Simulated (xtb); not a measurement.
**CH5BF2Si (SMILES FB[SiH2]CF) at GFN2-xTB**

Wanted: a geometry optimisation of CH5BF2Si. 

Program for the calculation: xtb 6.7.1.

2 further runs of the same task are left out: 2 set aside as unsound or not needed.

### 1 The structure to begin with

The species is CH5BF2Si (10 atoms), meant as a singlet with charge 0. As SMILES, `FB[SiH2]CF`. All atoms were displaced at random from a relaxed shape. The run starts from this shape.

Bond lengths: F1–B2 1.184 Å, B2–Si3 1.941 Å, Si3–C4 1.954 Å, C4–F5 1.284 Å, B2–H6 1.147 Å, Si3–H7 1.579 Å, Si3–H8 1.531 Å, C4–H9 1.140 Å, C4–H10 1.074 Å. Some angles: F1–B2–Si3 122.8°, B2–Si3–C4 112.7°, Si3–C4–F5 110.4°, F1–B2–H6 110.5°, Si3–B2–H6 125.9°, B2–Si3–H7 116.4°, B2–Si3–H8 111.0°, C4–Si3–H7 99.4°, C4–Si3–H8 108.7°, Si3–C4–H9 104.4°.

### 2 A structure relaxation at GFN2-xTB

File .CHRG:

```
0
```

File .UHF:

```
0
```

File detailed.inp:

```
$opt
   hessian=old
$end
```

File struc.tmol:

```
$coord
     -2.431397220989      3.595657486370      1.045453183927  f
     -1.474742267658      2.051864626119      2.351707470313  b
      0.371236697183     -0.820670261402      1.010247586225  si
      0.565576131839     -0.797048684845     -2.676324624001  c
      1.754062686139     -2.756278936334     -3.472069397820  f
     -1.509097488604      2.684979569652      4.424472467370  h
      3.281547209935     -0.947017350095      1.652433215157  h
     -0.825148912318     -3.313351300613      1.861701486198  h
     -1.486496364153     -0.895994744730     -3.322138527092  h
      1.444997978456      0.932919993205     -3.268886044900  h
$end
```

Launch:

```bash
$ xtb struc.tmol -I detailed.inp --gfn 2 -o normal > run.log 2> xtb.err
```

The log of the run:

```text
* xtb version 6.7.1
   ID    Z sym.   atoms
    1    9 f      1, 5
    2    5 b      2
    3   14 si     3
    4    6 c      4
    5    1 h      6-10

           -------------------------------------------------
          |                Calculation Setup                |
           -------------------------------------------------

          program call               : xtb struc.tmol -I detailed.inp --gfn 2 -o normal
          coordinate file            : struc.tmol
          omp threads                :                     1

           -------------------------------------------------
          |                 G F N 2 - x T B                 |
           -------------------------------------------------

      * Hamiltonian:
        H0-scaling (s, p, d)           1.850000    2.230000    2.230000
        zeta-weighting                 0.500000
      * Dispersion:
        s8                             2.700000
        a1                             0.520000
        a2                             5.000000
        s9                             5.000000
      * Repulsion:
        kExp                           1.500000    1.000000
        rExp                           1.000000
      * Coulomb:
        alpha                          2.000000
        third order                    shell-resolved
        anisotropic                    true
        a3                             3.000000
        a5                             4.000000
        cn-shift                       1.200000
        cn-exp                         4.000000
        max-rad                        5.000000

          ...................................................
          :                      SETUP                      :
          :.................................................:
          :  # basis functions                  31          :
          :  # atomic orbitals                  30          :
          :  # shells                           16          :
          :  # electrons                        30          :
          :  max. iterations                   250          :
          :  Hamiltonian                  GFN2-xTB          :
          :  restarted?                      false          :
          :  GBSA solvation                  false          :
          :  PC potential                    false          :
          :  electronic temp.          300.0000000     K    :
          :  accuracy                    1.0000000          :
          :  -> integral cutoff          0.2500000E+02      :
          :  -> integral neglect         0.1000000E-07      :
          :  -> SCF convergence          0.1000000E-05 Eh   :
          :  -> wf. convergence          0.1000000E-03 e    :
          :  Broyden damping             0.4000000          :
          :  net charge                          0          :
          :  unpaired electrons                  0          :
          ...................................................

 iter      E             dE          RMSdq      gap      omega  full diag
   1    -17.1060321 -0.171060E+02  0.867E+00    3.71       0.0  T
   2    -17.2241922 -0.118160E+00  0.597E+00    2.64       1.0  T
   3    -17.2312787 -0.708652E-02  0.340E+00    3.04       1.0  T
[... 9 lines of this table left out ...]
  13    -17.2368552 -0.790443E-10  0.106E-04    3.00     299.4  T

   *** convergence criteria satisfied after 13 iterations ***

         #    Occupation            Energy/Eh            Energy/eV
      -------------------------------------------------------------
         1        2.0000           -0.8590151             -23.3750
       ...           ...                  ...                  ...
         9        2.0000           -0.5351708             -14.5627
        10        2.0000           -0.5080959             -13.8260
        11        2.0000           -0.4818711             -13.1124
[... 8 lines of this table left out ...]
        20                         -0.0926412              -2.5209
       ...                                ...                  ...
        30                          0.9462882              25.7498
      -------------------------------------------------------------
                  HL-Gap            0.1101723 Eh            2.9979 eV
             Fermi-level           -0.3270758 Eh           -8.9002 eV

 SCC (total)                   0 d,  0 h,  0 min,  0.009 sec
 SCC setup                      ...        0 min,  0.000 sec (  1.197%)
 Dispersion                     ...        0 min,  0.000 sec (  0.578%)
 classical contributions        ...        0 min,  0.000 sec (  0.221%)
 integral evaluation            ...        0 min,  0.001 sec ( 15.074%)
 iterations                     ...        0 min,  0.005 sec ( 50.387%)
 molecular gradient             ...        0 min,  0.003 sec ( 31.058%)
 printout                       ...        0 min,  0.000 sec (  1.344%)

[... 3 lines left out ...]
         :: total energy             -17.097825693815 Eh    ::
[... 39 lines left out ...]
          :   energy convergence         0.5000000E-05 Eh   :
          :   grad. convergence          0.1000000E-02 Eh/α :
[... 26 lines left out ...]
 * total energy  :   -17.0978257 Eh     change       -0.4709833E-10 Eh
[... 16 lines left out ...]
 * total energy  :   -17.1291095 Eh     change       -0.3128382E-01 Eh
[... 16 lines left out ...]
 * total energy  :   -17.1326592 Eh     change       -0.3549691E-02 Eh
[... 16 lines left out ...]
 * total energy  :   -17.1327252 Eh     change       -0.6599903E-04 Eh
[... 16 lines left out ...]
 * total energy  :   -17.1331027 Eh     change       -0.3774482E-03 Eh
[... 16 lines left out ...]
 * total energy  :   -17.1331335 Eh     change       -0.3080199E-04 Eh
[... 18 lines left out ...]
 * total energy  :   -17.1331474 Eh     change       -0.1393569E-04 Eh
[... 18 lines left out ...]
 * total energy  :   -17.1331527 Eh     change       -0.5267664E-05 Eh
[... 17 lines left out ...]
 * total energy  :   -17.1331555 Eh     change       -0.2830546E-05 Eh
[... 4 lines left out ...]
   *** GEOMETRY OPTIMIZATION CONVERGED AFTER 9 ITERATIONS ***
[... 2 lines left out ...]
 total energy gain   :        -0.0353298 Eh      -22.1698 kcal/mol
[... 15 lines left out ...]
 final structure:
[... 36 lines left out ...]
          |                Final Singlepoint                |
[... 18 lines left out ...]
          :  -> SCF convergence          0.1000000E-05 Eh   :
          :  -> wf. convergence          0.1000000E-03 e    :
[... 10 lines left out ...]
   *** convergence criteria satisfied after 3 iterations ***
[... 16 lines left out ...]
 SCC (total)                   0 d,  0 h,  0 min,  0.006 sec
 SCC setup                      ...        0 min,  0.000 sec (  1.182%)
 Dispersion                     ...        0 min,  0.000 sec (  0.599%)
 classical contributions        ...        0 min,  0.000 sec (  0.235%)
 integral evaluation            ...        0 min,  0.001 sec ( 22.621%)
 iterations                     ...        0 min,  0.002 sec ( 26.944%)
 molecular gradient             ...        0 min,  0.003 sec ( 45.770%)
 printout                       ...        0 min,  0.000 sec (  2.464%)

         :::::::::::::::::::::::::::::::::::::::::::::::::::::
         ::                     SUMMARY                     ::
         :::::::::::::::::::::::::::::::::::::::::::::::::::::
         :: total energy             -17.133155492071 Eh    ::
         :: gradient norm              0.000853229905 Eh/a0 ::
         :: HOMO-LUMO gap              2.830249243874 eV    ::
         ::.................................................::
         :: SCC energy               -17.234928424826 Eh    ::
         :: -> isotropic ES            0.053013792683 Eh    ::
         :: -> anisotropic ES          0.000208765290 Eh    ::
         :: -> anisotropic XC         -0.005973481537 Eh    ::
         :: -> dispersion             -0.004710837378 Eh    ::
         :: repulsion energy           0.101772932756 Eh    ::
         :: add. restraining           0.000000000000 Eh    ::
         :: total charge               0.000000000000 e     ::
         :::::::::::::::::::::::::::::::::::::::::::::::::::::

           -------------------------------------------------
          |                Property Printout                |
           -------------------------------------------------

    * Orbital Energies and Occupations

         #    Occupation            Energy/Eh            Energy/eV
      -------------------------------------------------------------
         1        2.0000           -0.8306430             -22.6029
       ...           ...                  ...                  ...
         3        2.0000           -0.7413187             -20.1723
         4        2.0000           -0.5885208             -16.0145
         5        2.0000           -0.5629717             -15.3192
[... 20 lines of this table left out ...]
        26                          0.3558220               9.6824
       ...                                ...                  ...
        30                          0.6913987              18.8139
      -------------------------------------------------------------
                  HL-Gap            0.1040097 Eh            2.8302 eV
             Fermi-level           -0.3436274 Eh           -9.3506 eV

     #   Z          covCN         q      C6AA      α(0)
     1   9 f        0.723    -0.246    11.730     4.044
     2   5 b        2.591     0.295    17.633     7.139
     3  14 si       3.644     0.394   100.241    19.199
[... 6 lines of this table left out ...]
    10   1 h        0.924     0.034     2.524     2.484

 Mol. C6AA /au·bohr⁶  :       1232.573858
 Mol. C8AA /au·bohr⁸  :      38547.469578
 Mol. α(0) /au        :         56.785725

Wiberg/Mayer (AO) data.
largest (>0.10) Wiberg bond orders for each atom

 ---------------------------------------------------------------------------
     #   Z sym  total        # sym  WBO       # sym  WBO       # sym  WBO
 ---------------------------------------------------------------------------
     1   9 f    1.213 --     2 b    1.192
     2   5 b    3.166 --     1 f    1.192     6 h    0.979     3 si   0.868
     3  14 si   3.546 --     7 h    0.897     8 h    0.895     2 b    0.868
                             4 c    0.864
     4   6 c    3.850 --    10 h    0.980     9 h    0.980     5 f    0.942
                             3 si   0.864
     5   9 f    0.986 --     4 c    0.942
     6   1 h    0.992 --     2 b    0.979
     7   1 h    0.995 --     3 si   0.897
     8   1 h    0.995 --     3 si   0.895
     9   1 h    0.999 --     4 c    0.980
    10   1 h    0.999 --     4 c    0.980
 ---------------------------------------------------------------------------

Topologies differ in total number of bonds
Writing topology from bond orders to xtbtopo.mol

molecular dipole:
                 x           y           z       tot (Debye)
 q only:       -0.132       0.241       0.988
   full:       -0.414       0.685       0.719       2.736
molecular quadrupole (traceless):
                xx          xy          yy          xz          yz          zz
 q only:        1.483       4.793      -2.466       2.711      -4.376       0.983
  q+dip:        2.076       6.258      -3.206       2.633      -4.174       1.130
   full:        2.176       6.374      -3.167       2.262      -3.980       0.992

           -------------------------------------------------
          |                Geometry Summary                 |
           -------------------------------------------------

      molecular mass/u    :       93.9437727
   center of mass at/Å    :       -0.0572483       0.0232912      -0.1365953
  moments of inertia/u·Å² :        0.6089891E+02   0.2804130E+03   0.3324196E+03
rotational constants/cm⁻¹ :        0.2768134E+00   0.6011717E-01   0.5071192E-01

 * 9 selected distances

     #   Z          #   Z                                           value/Å
     1   9 f        2   5 b                                       1.3141965
     2   5 b        3  14 si                                      1.9785498 (max)
     3  14 si       4   6 c                                       1.9261252
     4   6 c        5   9 f                                       1.3817222
     2   5 b        6   1 h                                       1.1785390
     3  14 si       7   1 h                                       1.4708979
     3  14 si       8   1 h                                       1.4720072
     4   6 c        9   1 h                                       1.0938082 (min)
     4   6 c       10   1 h                                       1.0941738

 * 7 distinct bonds (by element types)

   Z      Z             #   av. dist./Å        max./Å        min./Å
   1 H    5 B           1     1.1785390     1.1785390     1.1785390
   1 H    6 C           2     1.0939910     1.0941738     1.0938082
   5 B    9 F           1     1.3141965     1.3141965     1.3141965
   6 C    9 F           1     1.3817222     1.3817222     1.3817222
   1 H   14 Si          2     1.4714525     1.4720072     1.4708979
   5 B   14 Si          1     1.9785498     1.9785498     1.9785498
   6 C   14 Si          1     1.9261252     1.9261252     1.9261252

optimized geometry written to: xtbopt.tmol

           -------------------------------------------------
          | TOTAL ENERGY              -17.133155492071 Eh   |
          | GRADIENT NORM               0.000853229905 Eh/α |
          | HOMO-LUMO GAP               2.830249243874 eV   |
           -------------------------------------------------

------------------------------------------------------------------------
------------------------------------------------------------------------
 total:
 * wall-time:     0 d,  0 h,  0 min,  0.107 sec
 *  cpu-time:     0 d,  0 h,  0 min,  0.104 sec
 * ratio c/w:     0.971 speedup
 SCF:
 * wall-time:     0 d,  0 h,  0 min,  0.010 sec
 *  cpu-time:     0 d,  0 h,  0 min,  0.010 sec
 * ratio c/w:     1.000 speedup
 ANC optimizer:
 * wall-time:     0 d,  0 h,  0 min,  0.081 sec
 *  cpu-time:     0 d,  0 h,  0 min,  0.079 sec
 * ratio c/w:     0.972 speedup
```

Standard error:

```text
normal termination of xtb
```

Wall time 0.14 s (1 thread of Intel Xeon at 2.70GHz, shared host).

Steps, from the record of the run:

```
step  energy from the first frame kept (eV)
   0                                 0.0000
   1                                -0.8513
   2                                -0.9479
   3                                -0.9497
   4                                -0.9599
   5                                -0.9608
   6                                -0.9612
   7                                -0.9613
   8                                -0.9614
```

After the run. Bond lengths: F1–B2 1.314 Å, B2–Si3 1.979 Å, Si3–C4 1.926 Å, C4–F5 1.382 Å, B2–H6 1.179 Å, Si3–H7 1.471 Å, Si3–H8 1.472 Å, C4–H9 1.094 Å, C4–H10 1.094 Å. Some angles: F1–B2–Si3 120.2°, B2–Si3–C4 110.5°, Si3–C4–F5 110.4°, F1–B2–H6 114.2°, Si3–B2–H6 125.6°, B2–Si3–H7 114.5°, B2–Si3–H8 113.9°, C4–Si3–H7 105.6°, C4–Si3–H8 105.6°, Si3–C4–H9 112.8°.

### 3 Outcome

Level: GFN2-xTB.

```
                      quantity          value
       total energy at the end   -17.13316 Eh
                 dipole moment         2.74 D
                   HOMO energy      -10.77 eV
                   LUMO energy       -7.94 eV
                 HOMO–LUMO gap        2.83 eV
             dispersion energy  -12.37 kJ/mol
mean polarisability (D4 model)     56.8 bohr³
```

**Reading.** At the final geometry: Bond lengths: F1–B2 1.314 Å, B2–Si3 1.979 Å, Si3–C4 1.926 Å, C4–F5 1.382 Å, B2–H6 1.179 Å, Si3–H7 1.471 Å, Si3–H8 1.472 Å, C4–H9 1.094 Å, C4–H10 1.094 Å. Some angles: F1–B2–Si3 120.2°, B2–Si3–C4 110.5°, Si3–C4–F5 110.4°, F1–B2–H6 114.2°, Si3–B2–H6 125.6°, B2–Si3–H7 114.5°, B2–Si3–H8 113.9°, C4–Si3–H7 105.6°, C4–Si3–H8 105.6°, Si3–C4–H9 112.8°. The optimisation took 9 steps and changed the energy by -0.961 eV.
